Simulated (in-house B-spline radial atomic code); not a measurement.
**Cn²⁺: excited configurations**

How much energy does it take to promote electrons of Cn²⁺ to other shells? Each configuration is solved by itself and compared with the reference.

The numbers are computed with in-house B-spline radial atomic code version 1 (Dirac-Hartree-Fock, average of configuration, Fermi nucleus, basis-set limit), except any that are marked as measured or tabulated.

## 1. The system

* element: copernicium (Z = 112)
* charge: +2
* electrons: 110
* configuration: [Rn] 5f14 6d9 7s1
* Hamiltonian: Dirac-Coulomb
* nucleus: Fermi, rms radius 6.072 fm

Outer shells as boxes (Hund's rule):

[Rn] 5f14 6d9 7s1
```
[Rn] core
5f [↑↓][↑↓][↑↓][↑↓][↑↓][↑↓][↑↓]
6d [↑↓][↑↓][↑↓][↑↓][↑ ]
7s [↑ ]
```

The boxes draw the filling by Hund's rule, which heavy ions in jj coupling don't follow; these runs average over all states of the configuration.

The configuration is taken from the isoelectronic series, and need not be the lowest at this charge.

Input settings:

```ini
Z = 112
electrons = 110.0
configuration = [Rn] 5f14 6d9 7s1
hamiltonian = dirac
method = hf
spin_polarised = False
nucleus = fermi
rms_radius = 6.071585889341805
mass_number = 285
atomic_mass = 285.177227
speed_of_light = 137.035999084
```

This reference run was done before. Its total energy is -47326.984454 hartree, and its levels are (the highest eight at most):

```csv
orbital,occupation,energy (eV),<r> (bohr)
6s1/2,2,-176.37,0.9417
6p1/2,2,-133.90,1.004
5f5/2,6,-112.69,0.7021
5f7/2,8,-106.11,0.7185
6p3/2,4,-87.161,1.231
6d3/2,3.6,-36.252,1.565
6d5/2,5.4,-32.792,1.673
7s1/2,1,-31.347,2.255
```

## 2. [Rn] 5f13 6d9 7s1 11g1

The settings differ from step 1 so:

```diff
@@ -2,3 +2,3 @@
 electrons = 110.0
-configuration = [Rn] 5f14 6d9 7s1
+configuration = [Rn] 5f13 6d9 7s1 11g1
 hamiltonian = dirac
```

Main fields of the result record, rounded:

```text
status: converged
scf [iteration, energy, orbital gradient]:
  - [1, -47312.6294779, 3.93]
  - [2, -47322.5759551, 0.318]
  - [3, -47323.1737913, 0.127]
  - [4, -47323.250814, 0.0521]
  - [5, -47323.261628, 0.0116]
  - [6, -47323.2626106, 0.000966]
  - [7, -47323.2626219, 0.000194]
  - [8, -47323.2626228, 6.39e-05]
  - [9, -47323.2626229, 2.8e-06]
  - [10, -47323.2626229, 1.3e-07]
energy [hartree]: {"total": -47323.2626229, "kinetic": 67452.899839, "nuclear": -130831.223722, "coulomb": 16727.4777293, "exact_exchange": -672.416469408}
breit [hartree]: {"gaunt": 88.70874, "retardation": -8.973538, "frequency_dependence": -2.551196}
qed [hartree]: {"uehling": -30.97823, "wichmann_kroll": 1.957386}
recoil [hartree]: 0.04391175
orbitals [hartree, bohr; first row names the columns]:
  - ["name", "occ", "eps", "<r>"]
  - ["1s1/2", 2.0, -7072.4613, 0.009823]
  - ["2s1/2", 2.0, -1446.5214, 0.040267]
  - ["2p1/2", 2.0, -1407.3637, 0.031272]
  - ["2p3/2", 4.0, -1008.7525, 0.04463]
  - ["3s1/2", 2.0, -392.49335, 0.10674]
  - ["3p1/2", 2.0, -373.65815, 0.098733]
  - ["3p3/2", 4.0, -276.67339, 0.12246]
  - ["3d3/2", 4.0, -247.56363, 0.1045]
  - ["3d5/2", 6.0, -231.07846, 0.11096]
  - ["4s1/2", 2.0, -115.11701, 0.22923]
  - ["4p1/2", 2.0, -105.90743, 0.22482]
  - ["4p3/2", 4.0, -78.042455, 0.26729]
  - ["4d3/2", 4.0, -63.7509, 0.25886]
  - ["4d5/2", 6.0, -59.226005, 0.27028]
  - ["5s1/2", 2.0, -31.689938, 0.45622]
  - ["5p1/2", 2.0, -27.513999, 0.46395]
  - ["5p3/2", 4.0, -19.596399, 0.5458]
  - ["4f5/2", 6.0, -40.492831, 0.24994]
  - ["4f7/2", 8.0, -39.17885, 0.25526]
  - ["5d3/2", 4.0, -13.424028, 0.57776]
  - ["5d5/2", 6.0, -12.271679, 0.60249]
  - ["6s1/2", 2.0, -7.1471292, 0.93334]
  - ["6p1/2", 2.0, -5.56449, 0.99232]
  - ["6p3/2", 4.0, -3.7877681, 1.2068]
  - ["5f5/2", 5.5714, -4.8888308, 0.69384]
  - ["5f7/2", 7.4286, -4.6432008, 0.70935]
  - ["6d3/2", 3.6, -1.8420087, 1.4916]
  - ["6d5/2", 5.4, -1.6974955, 1.5833]
  - ["7s1/2", 1.0, -1.5515313, 2.1296]
  - ["11g7/2", 0.44444, -0.037255805, 57.04]
  - ["11g9/2", 0.55556, -0.037260351, 57.031]
sum_r [bohr^k]: {"-1": 1169.026, "1": 111.3491, "2": 3711.338}
energy_minus_base [hartree]: 3.72183132
```

Run time: 10 s. Hardware: 1 thread, shared host.

energy_minus_base is the energy less that of the reference run.

Radial density 4πr²n(r) and radial functions P(r) = rR(r):

```csv
r (bohr),4πr²n,6d5/2,7s1/2,11g9/2
0.00250,156.3,0.0002,0.0835,0.0000
0.00450,199.8,0.0011,0.0766,0.0000
0.00809,192.3,0.0051,0.0311,0.0000
0.0145,170.3,0.0216,-0.0591,0.0000
0.0261,220.6,0.0771,-0.1181,0.0000
0.0470,194.5,0.1913,0.0197,0.0000
0.0845,229.8,0.2033,0.1570,0.0000
0.152,159.5,-0.1834,-0.1813,0.0001
0.273,141.0,-0.1519,0.0934,0.0003
0.491,74.83,0.4738,0.0646,0.0008
0.883,31.91,-0.4390,-0.3690,0.0018
1.59,10.40,-0.8697,0.7084,0.0059
2.85,0.8579,-0.2663,0.5243,0.0296
5.13,0.009750,-0.0122,0.0414,0.0837
9.23,0.003883,0.0000,0.0001,-0.0624
16.6,0.009315,0.0000,0.0000,0.0965
29.8,0.001418,0.0000,0.0000,0.0377
53.6,0.0005431,0.0000,0.0000,-0.0232
96.4,0.0003285,0.0000,0.0000,0.0181
172,5.562e-16,0.0000,0.0000,0.0000
```

Clear maxima of the radial density (full grid of the record): 0.0060, 0.035, 0.085, 0.20, 9.2, 17, 72 bohr.

X-ray form factor of the spherical density:

```csv
sinθ/λ (1/Å),f (electrons)
0,110.000
0.1,105.091
0.2,95.862
0.3,85.556
0.4,76.421
0.6,62.421
0.8,52.316
1,44.771
1.4,34.673
1.8,27.861
2.5,19.266
4,12.004
6,7.466
```

## 3. Configuration [Rn] 5f14 6d8 7s1 11p1

The settings differ from step 2 so:

```diff
@@ -2,3 +2,3 @@
 electrons = 110.0
-configuration = [Rn] 5f13 6d9 7s1 11g1
+configuration = [Rn] 5f14 6d8 7s1 11p1
 hamiltonian = dirac
```

From the record:

```text
status: converged
scf [iteration, energy, orbital gradient]:
  - [1, -47315.9772093, 3.93]
  - [2, -47325.2811508, 0.34]
  - [3, -47325.8007907, 0.126]
  - [4, -47325.8653173, 0.0515]
  - [5, -47325.8743546, 0.011]
  - [6, -47325.8751705, 0.000994]
  - [7, -47325.8751793, 5.33e-05]
  - [8, -47325.8751794, 3.52e-05]
  - [9, -47325.8751795, 2.76e-06]
  - [10, -47325.8751795, 1.83e-07]
energy [hartree]: {"total": -47325.8751795, "kinetic": 67453.8345594, "nuclear": -130871.178311, "coulomb": 16764.9357913, "exact_exchange": -673.467219483}
breit [hartree]: {"gaunt": 88.69788, "retardation": -8.971782, "frequency_dependence": -2.550681}
qed [hartree]: {"uehling": -30.97738, "wichmann_kroll": 1.957332}
recoil [hartree]: 0.04390683
orbitals [hartree, bohr; first row names the columns]:
  - ["name", "occ", "eps", "<r>"]
  - ["1s1/2", 2.0, -7072.0962, 0.009823]
  - ["2s1/2", 2.0, -1446.1342, 0.040267]
  - ["2p1/2", 2.0, -1406.9827, 0.031272]
  - ["2p3/2", 4.0, -1008.3614, 0.044629]
  - ["3s1/2", 2.0, -392.07431, 0.10674]
  - ["3p1/2", 2.0, -373.24208, 0.098731]
  - ["3p3/2", 4.0, -276.25451, 0.12246]
  - ["3d3/2", 4.0, -247.14834, 0.1045]
  - ["3d5/2", 6.0, -230.66141, 0.11096]
  - ["4s1/2", 2.0, -114.70565, 0.22925]
  - ["4p1/2", 2.0, -105.49611, 0.22484]
  - ["4p3/2", 4.0, -77.637121, 0.26732]
  - ["4d3/2", 4.0, -63.344466, 0.25891]
  - ["4d5/2", 6.0, -58.82083, 0.27034]
  - ["5s1/2", 2.0, -31.313053, 0.45668]
  - ["5p1/2", 2.0, -27.143137, 0.46456]
  - ["5p3/2", 4.0, -19.2545, 0.54703]
  - ["4f5/2", 6.0, -40.088999, 0.24976]
  - ["4f7/2", 8.0, -38.775312, 0.25507]
  - ["5d3/2", 4.0, -13.107324, 0.57983]
  - ["5d5/2", 6.0, -11.963238, 0.60493]
  - ["6s1/2", 2.0, -6.9242125, 0.93977]
  - ["6p1/2", 2.0, -5.3527797, 1.0005]
  - ["6p3/2", 4.0, -3.620007, 1.2212]
  - ["5f5/2", 6.0, -4.5882166, 0.70123]
  - ["5f7/2", 8.0, -4.3469059, 0.71757]
  - ["6d3/2", 3.2, -1.7374701, 1.5241]
  - ["6d5/2", 4.8, -1.6046593, 1.6176]
  - ["7s1/2", 1.0, -1.4890798, 2.1602]
  - ["11p1/2", 0.33333, -0.10665633, 20.879]
  - ["11p3/2", 0.66667, -0.099550766, 22.38]
sum_r [bohr^k]: {"-1": 1169.383, "1": 75.87411, "2": 589.8466}
energy_minus_base [hartree]: 1.10927476
```

It took 5 s on 1 thread, shared host.

## 4. [Xe] 4f14 5d10 5f14 5g1 6s2 6p5 6d9 7s1

The settings differ from step 3 so:

```diff
@@ -2,3 +2,3 @@
 electrons = 110.0
-configuration = [Rn] 5f14 6d8 7s1 11p1
+configuration = [Xe] 4f14 5d10 5f14 5g1 6s2 6p5 6d9 7s1
 hamiltonian = dirac
```

From the record:

```text
status: converged
scf [iteration, energy, orbital gradient]:
  - [1, -47313.1004062, 3.95]
  - [2, -47322.8419168, 0.329]
  - [3, -47323.3988272, 0.127]
  - [4, -47323.4716605, 0.0521]
  - [5, -47323.4818443, 0.0115]
  - [6, -47323.4827743, 0.000943]
  - [7, -47323.4827842, 0.000108]
  - [8, -47323.4827845, 5.79e-05]
  - [9, -47323.4827845, 2.07e-06]
  - [10, -47323.4827845, 1.59e-07]
energy [hartree]: {"total": -47323.4827845, "kinetic": 67448.9913609, "nuclear": -130858.124236, "coulomb": 16758.5056414, "exact_exchange": -672.855550706}
breit [hartree]: {"gaunt": 88.68451, "retardation": -8.970135, "frequency_dependence": -2.549885}
qed [hartree]: {"uehling": -30.9766, "wichmann_kroll": 1.957264}
recoil [hartree]: 0.0439183
orbitals [hartree, bohr; first row names the columns]:
  - ["name", "occ", "eps", "<r>"]
  - ["1s1/2", 2.0, -7072.2004, 0.009823]
  - ["2s1/2", 2.0, -1446.213, 0.040267]
  - ["2p1/2", 2.0, -1407.0644, 0.031272]
  - ["2p3/2", 4.0, -1008.4376, 0.044629]
  - ["3s1/2", 2.0, -392.14296, 0.10674]
  - ["3p1/2", 2.0, -373.30977, 0.098732]
  - ["3p3/2", 4.0, -276.32241, 0.12246]
  - ["3d3/2", 4.0, -247.21812, 0.1045]
  - ["3d5/2", 6.0, -230.73101, 0.11096]
  - ["4s1/2", 2.0, -114.77231, 0.22925]
  - ["4p1/2", 2.0, -105.5617, 0.22484]
  - ["4p3/2", 4.0, -77.702793, 0.26733]
  - ["4d3/2", 4.0, -63.413288, 0.2589]
  - ["4d5/2", 6.0, -58.889736, 0.27033]
  - ["5s1/2", 2.0, -31.374898, 0.4567]
  - ["5p1/2", 2.0, -27.204042, 0.46485]
  - ["5p3/2", 4.0, -19.314429, 0.54749]
  - ["4f5/2", 6.0, -40.157517, 0.24975]
  - ["4f7/2", 8.0, -38.844005, 0.25506]
  - ["5d3/2", 4.0, -13.169162, 0.57916]
  - ["5d5/2", 6.0, -12.026358, 0.60428]
  - ["5f5/2", 6.0, -4.6420675, 0.69939]
  - ["5f7/2", 8.0, -4.4018332, 0.71545]
  - ["5g7/2", 0.44444, -0.18022893, 9.1347]
  - ["5g9/2", 0.55556, -0.18024549, 9.1324]
  - ["6s1/2", 2.0, -6.9063406, 0.93677]
  - ["6p1/2", 1.6667, -5.3782498, 0.99801]
  - ["6p3/2", 3.3333, -3.6454759, 1.2148]
  - ["6d3/2", 3.6, -1.7113429, 1.5113]
  - ["6d5/2", 5.4, -1.5685694, 1.6042]
  - ["7s1/2", 1.0, -1.4484701, 2.1419]
sum_r [bohr^k]: {"-1": 1169.267, "1": 63.36031, "2": 147.7613}
energy_minus_base [hartree]: 3.50166969
```

Wall time 2.8 s (1 thread, shared host).

(Continued in part 2 of 2.)
